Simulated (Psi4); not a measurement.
# wB97X-V/def2-SVPD (core potential) run of MoO3 (molybdenum trioxide)

What is the energy change on altering one bond length of MoO3 (molybdenum trioxide) at wB97X-V/def2-SVPD (core potential)? 

Program for the calculation: Psi4 1.11.

## Step 1: The molecule

The species is MoO3 (4 atoms), meant as a singlet with charge 0. As SMILES, `[O]=[Mo](=[O])=[O]`. Geometry: relaxed at PBE0-D4/def2-TZVP.

Bond lengths: O1–Mo2 1.692 Å, Mo2–O3 1.692 Å, Mo2–O4 1.692 Å. Angles: O1–Mo2–O3 110.3°, O1–Mo2–O4 110.3°, O3–Mo2–O4 110.3°.

## Step 2: The energy at wB97X-V/def2-SVPD (core potential)

The input, job.dat:

```
memory 1600 mb

molecule molecule1 {
  0 1
  O
  Mo 1 1.692151
  O 2 1.692167 1 110.29086
  O 2 1.69207 1 110.28925 3 -122.06303
  symmetry c1
}

set basis def2-SVPD
set puream true
set e_convergence 1e-09
set d_convergence 1e-08
set scf_type pk
set dft_radial_points 99
set dft_spherical_points 590

energy_value, wavefunction = energy('wb97x-v', return_wfn=True)
```

Command:

```console
$ psi4 -i job.dat -o job.out -n 1
```

job.out:

```text
[...]
    !!!  WARNING: ECP capability is in beta. Please check occupations closely.  !!!
[...]
  Running in c1 symmetry.
[...]
  Nuclear repulsion =  141.662141978106575
[...]
  Multiplicity = 1
[...]
  Nalpha       = 19
  Nbeta        = 19
[...]
    Number of basis functions: 103
[...]
   @RKS iter   1:  -292.48197566517541   -1.51531e-01   1.56845e-02 ADIIS/DIIS
[...]
   @RKS iter  17:  -293.62534225430011   -5.05906e-12   6.43496e-09 DIIS
[...]
    Orbital Energies [Eh]
    ---------------------
    Doubly Occupied:
       1A    -19.259938     2A    -19.259923     3A    -19.259900
       4A     -2.840531     5A     -1.848041     6A     -1.848028
       7A     -1.835772     8A     -1.056708     9A     -1.038024
      10A     -1.038006    11A     -0.566786    12A     -0.566779
      13A     -0.536001    14A     -0.535979    15A     -0.532935
      16A     -0.446341    17A     -0.432553    18A     -0.432549
      19A     -0.426600
[...]
  @RKS Final Energy:  -293.62534225430011
   => Energetics <=
    Nuclear Repulsion Energy =            141.6621419781065754
    One-Electron Energy =                -707.7876064668167828
    Two-Electron Energy =                 295.5773238246727601
    DFT Exchange-Correlation Energy =     -23.2263579949973931
    Empirical Dispersion Energy =           0.0000000000000000
    VV10 Nonlocal Energy =                  0.1491564047347815
    Total Energy =                       -293.6253422543001079
[...]
 Multipole Moments:
 ------------------------------------------------------------------------------------
     Multipole            Electronic (a.u.)      Nuclear  (a.u.)        Total (a.u.)
 ------------------------------------------------------------------------------------
 L = 1.  Multiply by 2.5417464519 to convert [e a0] to [Debye]
 Dipole X            :         11.3996617           -9.7442940            1.6553677
 Dipole Y            :          6.3115752           -5.3948856            0.9166896
 Dipole Z            :          4.3954655           -3.7570989            0.6383666
 Magnitude           :                                                    1.9970163
[...]
```

It took 1.7 min on 1 thread of Intel Xeon Platinum 8259CL at 2.50GHz (Skylake/Cascade Lake), shared host; peak memory 0.74 GiB.

## Step 3: The distorted shape

The input, calc.inp:

```
memory 1600 mb

molecule molecule1 {
  0 1
  O     -2.284080     0.067080     1.031220
  Mo    -1.454180    -0.119620    -0.431580
  O      1.507000    -0.607600     0.088800
  O     -1.661280     1.250480    -1.402680
  symmetry c1
  no_reorient
  no_com
}

set {
  reference            rks
  puream               true
  e_convergence        1e-09
  d_convergence        1e-08
  scf_type             pk
  dft_radial_points    99
  dft_spherical_points 590
}

energy('wb97x-v/def2-SVPD')
```

Command:

```console
$ psi4 calc.inp calc.out -n 1
```

calc.out:

```text
[...]
    !!!  WARNING: ECP capability is in beta. Please check occupations closely.  !!!
[...]
  Running in c1 symmetry.
[...]
  Nuclear repulsion =  118.791893625696957
[...]
  Multiplicity = 1
[...]
  Nalpha       = 19
  Nbeta        = 19
[...]
    Number of basis functions: 103
[...]
   @RKS iter   1:  -291.29631259872718    4.83564e-01   1.78601e-02 DIIS/ADIIS
[...]
   @RKS iter  50:  -293.34236580656676   -6.30962e-11   8.13751e-09 DIIS
[...]
    Orbital Energies [Eh]
    ---------------------
    Doubly Occupied:
       1A    -19.305647     2A    -19.305625     3A    -19.279614
       4A     -2.848778     5A     -1.866883     6A     -1.852455
       7A     -1.820391     8A     -1.083016     9A     -1.071023
      10A     -0.980216    11A     -0.584280    12A     -0.572623
      13A     -0.542082    14A     -0.519711    15A     -0.514881
      16A     -0.464667    17A     -0.410645    18A     -0.402218
      19A     -0.341651
[...]
  @RKS Final Energy:  -293.34236580656676
   => Energetics <=
    Nuclear Repulsion Energy =            118.7918936256969573
    One-Electron Energy =                -661.5881306536530246
    Two-Electron Energy =                 272.3310939677355123
    DFT Exchange-Correlation Energy =     -23.0290075102822698
    Empirical Dispersion Energy =           0.0000000000000000
    VV10 Nonlocal Energy =                  0.1517847639360852
    Total Energy =                       -293.3423658065667610
[...]
 Multipole Moments:
 ------------------------------------------------------------------------------------
     Multipole            Electronic (a.u.)      Nuclear  (a.u.)        Total (a.u.)
 ------------------------------------------------------------------------------------
 L = 1.  Multiply by 2.5417464519 to convert [e a0] to [Debye]
 Dipole X            :         74.0797390          -75.3346879           -1.2549489
 Dipole Y            :         -8.9612760            7.5683531           -1.3929229
 Dipole Z            :         14.6925531          -15.6911519           -0.9985988
 Magnitude           :                                                    2.1242247
[...]
```

It took 4 min on 1 thread of Intel Xeon Platinum 8259CL at 2.50GHz (Skylake/Cascade Lake), shared host; peak memory 0.82 GiB.

## Step 4: Outcome

At wB97X-V/def2-SVPD (core potential):

| quantity | value |
| --- | --- |
| first shape: total energy | -293.62534 Eh |
| first shape: dipole moment | 5.08 D |
| first shape: HOMO energy | -11.61 eV |
| first shape: LUMO energy | -2.77 eV |
| first shape: HOMO–LUMO gap | 8.83 eV |
| distorted shape: total energy | -293.34237 Eh |
| distorted shape: dipole moment | 5.40 D |
| distorted shape: HOMO energy | -9.30 eV |
| distorted shape: LUMO energy | -3.81 eV |
| distorted shape: HOMO–LUMO gap | 5.48 eV |
| energy change with the Mo2–O3 bond stretched from 1.692 to 3.046 Å | 7.700 eV |

What this shows: With the Mo2–O3 bond stretched from 1.692 to 3.046 Å the energy rises by 7.70 eV (743 kJ/mol). The first shape isn't relaxed at this level, so the change isn't measured from a minimum. A restricted reference can't describe the breaking bond well at this length.
